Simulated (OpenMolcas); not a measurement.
# Nd³⁺ among point charges: CASSCF levels and susceptibility

How does a field of 7 point charges split the states of Nd³⁺, and what χT follows?

The numbers are computed with OpenMolcas 26.06 (state-averaged CASSCF, spin-orbit coupling by RASSI with atomic mean-field integrals), except any that are marked as measured or tabulated.

**1. Starting point**

| Item | Value |
| --- | --- |
| Species | Nd³⁺ (neodymium, Z = 60, 57 electrons) |
| Basis | ANO-RCC-VDZP [7s6p4d2f1g], 68 functions |
| Scalar Hamiltonian | DKH2, point nucleus |
| Inactive shells | 1s 2s 2p 3s 3p 3d 4s 4p 4d 5s 5p |
| Active space | 3 electrons in 7 orbitals (4f) |
| Some configurations of this space | 4f3 |
| Orbitals | optimised for the highest spin of each parity, averaged over all roots |

The outer shells:

4f3
```
4f [↑ ][↑ ][↑ ][  ][  ][  ][  ]
```

The ion sits among 7 point charges of -1 e arranged as a pentagonal bipyramid (D5h), 2.9 Å from the ion, with the axial distance 3.219 Å.

The work runs as a chain of OpenMolcas steps in one folder; each step below is one input file. Labels, J, g values, rates, χT and fits are worked out afterwards by a script from the matrices that RASSI stores.

**2. GATEWAY and SEWARD: basis and integrals**

a.inp reads:

```
&GATEWAY
Coord
1

Nd 0.0 0.0 0.0
Basis=ANO-RCC-VDZP
Group=NoSym
NoMove
AngMom=0.0 0.0 0.0
AMFI
XField
7 Angstrom 0
2.900000 0.000000 0.000000 -1.000000
0.896149 2.758064 0.000000 -1.000000
-2.346149 1.704577 0.000000 -1.000000
-2.346149 -1.704577 0.000000 -1.000000
0.896149 -2.758064 0.000000 -1.000000
0.000000 0.000000 3.219000 -1.000000
0.000000 0.000000 -3.219000 -1.000000
&SEWARD
```

Launch:

```sh
$ OMP_NUM_THREADS=1 MOLCAS_MEM=2252 MOLCAS_PROJECT=a pymolcas a.inp > a.log
```

The program printed:

```text
Basis set label: ND.ANO-RCC...7S6P4D2F1G.

      Electronic valence basis set:
      ------------------
      Associated Effective Charge  60.000000 au
      Associated Actual Charge     60.000000 au
      Nuclear Model: Point charge

      Shell  nPrim  nBasis  Cartesian Spherical Contaminant
         s      25       7        X
         p      22       6        X
         d      15       4                 X
         f      11       2                 X
         g       4       1                 X
                  Relativistic Douglas-Kroll-Hess integrals:
                    - DKH order of Hamiltonian: 2
                    - DKH order of Properties : 0
                  Atomic mean-field integrals
```

**3. CASSCF: quartets, 35 roots**

a.inp reads:

```
&RASSCF
FileOrb=start.orb
Symmetry=1
Spin=4
nActEl=3 0 0
Inactive=27
Ras2=7
CIRoot=35 35 1
SDav=35
CIMx=300
Iter=120 100
PrWF=0.3
OrbListing=Nothing
MaxOrb=0
>>> COPY $Project.JobIph JOB001
```

Launch:

```sh
$ OMP_NUM_THREADS=1 MOLCAS_MEM=2252 MOLCAS_PROJECT=a pymolcas a.inp > a.log
```

start.orb holds the contracted functions of the basis, ordered by shell, or the orbitals of the step before.

The program printed, cut to the lines that bear on the results:

```text
[...]
      Number of active orbitals                  7
[...]
      Spin quantum number                      1.5
[...]
      Active orbitals                            7
[...]
      Number of CSFs                            35
      Number of root(s) required                35
[...]
      Convergence after  8 iterations
[...]
      Natural orbitals and occupation numbers for root  1
      sym 1:   0.162552   0.669986   0.273829   0.787266   0.162552   0.669986   0.273829
      Natural orbitals and occupation numbers for root  2
      sym 1:   0.580772   0.225893   0.587029   0.412971   0.383895   0.774107   0.035333
      Natural orbitals and occupation numbers for root  3
      sym 1:   0.035333   0.580772   0.383895   0.774107   0.225893   0.412971   0.587029
::    RASSCF root number  1 Total energy:  -9618.45979789
::    RASSCF root number  2 Total energy:  -9618.45974384
::    RASSCF root number  3 Total energy:  -9618.45974384
[...]
::    RASSCF root number 27 Total energy:  -9618.35452010
::    RASSCF root number 28 Total energy:  -9618.35444546
::    RASSCF root number 29 Total energy:  -9618.35444546
::    RASSCF root number 30 Total energy:  -9618.35433075
```

**4. Reference wave functions, doublets, 112 roots**

a.inp reads:

```
&RASSCF
FileOrb=start.orb
Symmetry=1
Spin=2
nActEl=3 0 0
Inactive=27
Ras2=7
CIRoot=112 112 1
SDav=112
CIMx=300
Iter=120 100
PrWF=0.3
OrbListing=Nothing
MaxOrb=0
CIOnly
>>> COPY $Project.JobIph JOB002
```

The program printed, cut to the lines that bear on the results:

```text
[...]
      Number of active orbitals                  7
[...]
      Spin quantum number                      0.5
[...]
      Active orbitals                            7
[...]
      Number of CSFs                           112
      Number of root(s) required               112
[...]
      Natural orbitals and occupation numbers for root  1
      sym 1:   0.389502   0.456370   0.442485   0.423286   0.456370   0.442485   0.389502
      Natural orbitals and occupation numbers for root  2
      sym 1:   0.389502   0.456368   0.442486   0.423287   0.456368   0.442486   0.389502
      Natural orbitals and occupation numbers for root  3
      sym 1:   0.405334   0.431252   0.454634   0.454634   0.405334   0.417561   0.431252
::    RASSCF root number  1 Total energy:  -9618.39386866
::    RASSCF root number  2 Total energy:  -9618.39386863
::    RASSCF root number  3 Total energy:  -9618.39378277
[...]
::    RASSCF root number 27 Total energy:  -9618.36079240
::    RASSCF root number 28 Total energy:  -9618.36036548
::    RASSCF root number 29 Total energy:  -9618.36036548
::    RASSCF root number 30 Total energy:  -9618.35989775
```

CIOnly: the orbitals of an earlier block are kept, and only the CI is solved.

**5. RASSI: spin-orbit coupling between the states**

a.inp reads:

```
&RASSI
NrOfJobIphs=2 35 89
1 2 3 4 5 6 7 8 9 10 11 12 13 14 15 16 17 18 19 20 21 22 23 24 25 26 27
28 29 30 31 32 33 34 35
1 2 3 4 5 6 7 8 9 10 11 12 13 14 15 16 17 18 19 20 21 22 23 24 25 26 27
28 29 30 31 32 33 34 35 36 37 38 39 40 41 42 43 44 45 46 47 48 49 50 51
52 53 54 55 56 57 58 59 60 61 62 63 64 65 66 67 68 69 70 71 72 73 74 75
76 77 78 79 80 81 82 83 84 85 86 87 88 89
IphNames
JOB001
JOB002
EJob
SpinOrbit
DIPRint=1.0
SOCoupling=1000.0
Subsets=2
Property=9
'ANGMOM' 1 'ANGMOM' 2 'ANGMOM' 3 'MLTPL  1' 1 'MLTPL  1' 2 'MLTPL  1' 3
'AMFI' 1 'AMFI' 2 'AMFI' 3
SOProperty=3
'ANGMOM' 1 'ANGMOM' 2 'ANGMOM' 3
```

Launch:

```sh
$ OMP_NUM_THREADS=1 MOLCAS_MEM=2252 MOLCAS_PROJECT=a pymolcas a.inp > a.log
```

The program printed, cut to the lines that bear on the results:

```text
SPIN-FREE ENERGIES:
  (Shifted by EMIN (a.u.) =      -9618.4597978864)
 SF State       Relative EMIN(au)   Rel lowest level(eV)    D:o, cm**(-1)      L_eff
     1             0.0000000000        0.0000000000              0.0000         6.0
     2             0.0000540483        0.0014707281             11.8622         6.0
     3             0.0000540483        0.0014707281             11.8622         6.0
     4             0.0002028907        0.0055209378             44.5294         6.0
     5             0.0002028907        0.0055209378             44.5294         6.0
     6             0.0004091489        0.0111335076             89.7978         6.0
     7             0.0004091489        0.0111335076             89.7978         6.0
     8             0.0006188212        0.0168389829            135.8156         6.0
     9             0.0006188212        0.0168389829            135.8156         6.0
    10             0.0007726997        0.0210262301            169.5880         6.0
[...]
Eigenvalues of complex Hamiltonian:
   -----------------------------------
  (Shifted by EMIN (a.u.) =      -9618.4597978864)
 SO State       Relative EMIN(au)   Rel lowest level(eV)    D:o, cm**(-1)     J-value
     1            -0.0169459106        0.0000000000              0.0000         4.5
     2            -0.0169459106        0.0000000000              0.0000         4.5
     3            -0.0168042112        0.0038558375             31.0994         4.3
     4            -0.0168042112        0.0038558375             31.0994         4.3
     5            -0.0165737932        0.0101258290             81.6703         3.8
     6            -0.0165737932        0.0101258290             81.6703         3.8
     7            -0.0163484095        0.0162588328            131.1363         3.1
     8            -0.0163484095        0.0162588328            131.1363         3.1
     9            -0.0162340764        0.0193699942            156.2295         1.7
    10            -0.0162340764        0.0193699942            156.2295         1.7
    11            -0.0078315711        0.2480138107           2000.3663         5.5
[...]
```

These steps: 36 s of run time, 1 thread of Intel Xeon 6975P-C (Granite Rapids), shared host.

States without spin-orbit coupling:

| state | degeneracy | E (cm-1) | free-ion L (%) |
| --- | --- | --- | --- |
| quartet | 1 | 0 | I (100) |
| quartet | 2 | 12 | I (100) |
| quartet | 2 | 45 | I (100) |
| quartet | 2 | 90 | I (100) |
| quartet | 2 | 136 | I (100) |
| quartet | 2 | 170 | I (100) |
| quartet | 2 | 181 | I (100) |
| doublet | 2 | 14470 | H (100) |
| doublet | 1 | 14489 | H (100) |
| doublet | 2 | 14494 | H (100) |
| doublet | 2 | 14506 | H (100) |
| doublet | 2 | 14511 | H (100) |
| doublet | 2 | 14517 | H (100) |
| quartet | 2 | 14543 | F (100) |
| quartet | 1 | 14719 | S (100) |
| quartet | 2 | 14745 | F (100) |
| quartet | 2 | 14812 | F (100) |
| quartet | 1 | 14830 | F (100) |
| doublet | 2 | 19129 | G (100) |
| doublet | 2 | 19237 | G (100) |
| doublet | 2 | 19309 | G (100) |
| doublet | 2 | 19348 | G (100) |
| doublet | 1 | 19361 | G (100) |
| doublet | 1 | 21587 | K (100) |

With spin-orbit coupling:

| E (cm-1) | Degeneracy | 2S+1 | J | abs mJ (%) | g |
| --- | --- | --- | --- | --- | --- |
| 0.0 | 2 | 4 | 4.50 | 1/2 (100) | 0.75 3.64 3.64 |
| 31.1 | 2 | 4 | 4.50 | 3/2 (100) | 0.00 0.00 2.25 |
| 81.7 | 2 | 4 | 4.50 | 5/2 (100) | 0.00 0.00 3.71 |
| 131.1 | 2 | 4 | 4.50 | 7/2 (100) | 0.00 0.00 5.16 |
| 156.2 | 2 | 4 | 4.50 | 9/2 (100) | 0.00 0.00 6.59 |
| 2000 | 2 | 4 | 5.50 | 1/2 (100) | 0.96 5.78 5.78 |
| 2019 | 2 | 4 | 5.50 | 3/2 (100) | 0.00 0.00 2.89 |
| 2052 | 2 | 4 | 5.50 | 5/2 (100) | 0.00 0.00 4.83 |
| 2092 | 2 | 4 | 5.50 | 7/2 (100) | 0.00 0.00 6.78 |
| 2130 | 2 | 4 | 5.50 | 9/2 (100) | 0.00 0.00 8.72 |
| 2153 | 2 | 4 | 5.50 | 11/2 (100) | 0.00 0.00 10.63 |
| 4152 | 2 | 4 | 6.50 | 1/2 (100) | 1.10 7.74 7.74 |
| 4167 | 2 | 4 | 6.50 | 3/2 (100) | 0.00 0.00 3.30 |
| 4194 | 2 | 4 | 6.50 | 5/2 (100) | 0.00 0.00 5.51 |
| 4229 | 2 | 4 | 6.50 | 7/2 (100) | 0.00 0.00 7.74 |
| 4265 | 2 | 4 | 6.50 | 9/2 (100) | 0.00 0.00 9.96 |
| 4297 | 2 | 4 | 6.50 | 11/2 (100) | 0.00 0.00 12.19 |
| 4315 | 2 | 4 | 6.50 | 13/2 (100) | 0.00 0.00 14.40 |
| 6412 | 2 | 4 | 7.50 | 1/2 (100) | 1.19 9.59 9.59 |
| 6426 | 2 | 4 | 7.50 | 3/2 (100) | 0.00 0.00 3.57 |
| 6452 | 2 | 4 | 7.50 | 5/2 (100) | 0.00 0.00 5.96 |
| 6486 | 2 | 4 | 7.50 | 7/2 (100) | 0.00 0.00 8.36 |
| 6523 | 2 | 4 | 7.50 | 9/2 (100) | 0.00 0.00 10.77 |
| 6556 | 2 | 4 | 7.50 | 11/2 (100) | 0.00 0.00 13.18 |

The table of states holds 24 of 69 computed; the rest, higher up, is left out. Principal g values are given for doublets only; a zero marks a field direction without first-order Zeeman splitting.

Powder χT (cm³ K/mol): 0.92 at 2 K, 1.03 at 5 K, 1.19 at 10 K, 1.39 at 20 K, 1.57 at 50 K, 1.64 at 100 K, 1.66 at 150 K, 1.68 at 200 K, 1.69 at 250 K, 1.70 at 300 K.

Stevens parameters of the J = 9/2 multiplet, 156 cm⁻¹ wide (cm⁻¹): B20 = 2.588e+00, B40 = -1.139e-02, B60 = 1.773e-05.

Orbitals of the lowest block (energies include the constant potential of the surroundings):

| shell | space | energy (hartree) | mean occupation | ⟨r²⟩ (bohr²) |
| --- | --- | --- | --- | --- |
| 1s | inactive | -1607.2052 | 2.000 | 0.000726 |
| 2s | inactive | -264.1670 | 2.000 | 0.0119 |
| 2p | inactive | -236.3313 | 6.000 | 0.00957 |
| 3s | inactive | -59.0524 | 2.000 | 0.0804 |
| 3p | inactive | -50.0282 | 6.000 | 0.0804 |
| 3d | inactive | -37.3118 | 10.000 | 0.0684 |
| 4s | inactive | -12.4521 | 2.000 | 0.415 |
| 4p | inactive | -9.3770 | 6.000 | 0.467 |
| 4d | inactive | -4.8372 | 10.000 | 0.576 |
| 4f | RAS2 |  | 3.000 | 1.10 |
| 5s | inactive | -1.6205 | 2.000 | 2.43 |
| 5p | inactive | -0.7475 | 6.000 | 3.12 |

**6. Results**

| quantity | value |
| --- | --- |
| method | CASSCF |
| spin-free ground state | quartet, 1-fold in its orbital part |
| first state of the same spin within the active space | quartet at 11.9 cm⁻¹ |
| lowest level | 2-fold, g = 0.75, 3.64, 3.64 |
| next level | 31.1 cm⁻¹ |
| χT at 300 K | 1.70 cm³ K/mol |
| effective moment at 300 K | 3.69 μB |

The spin-free ground state (quartet) comes to 100 % from free-ion I terms and keeps the highest spin of the shell. The doublets rest on orbitals optimised for another spin in at least one step, which raises them against the optimised states. Not all states of the active space went into the spin-orbit step. High states of lower spin are left out of the spin-orbit mixing, and CASSCF puts spin-flip levels too high. This is an electrostatic model: the charges have no orbitals.
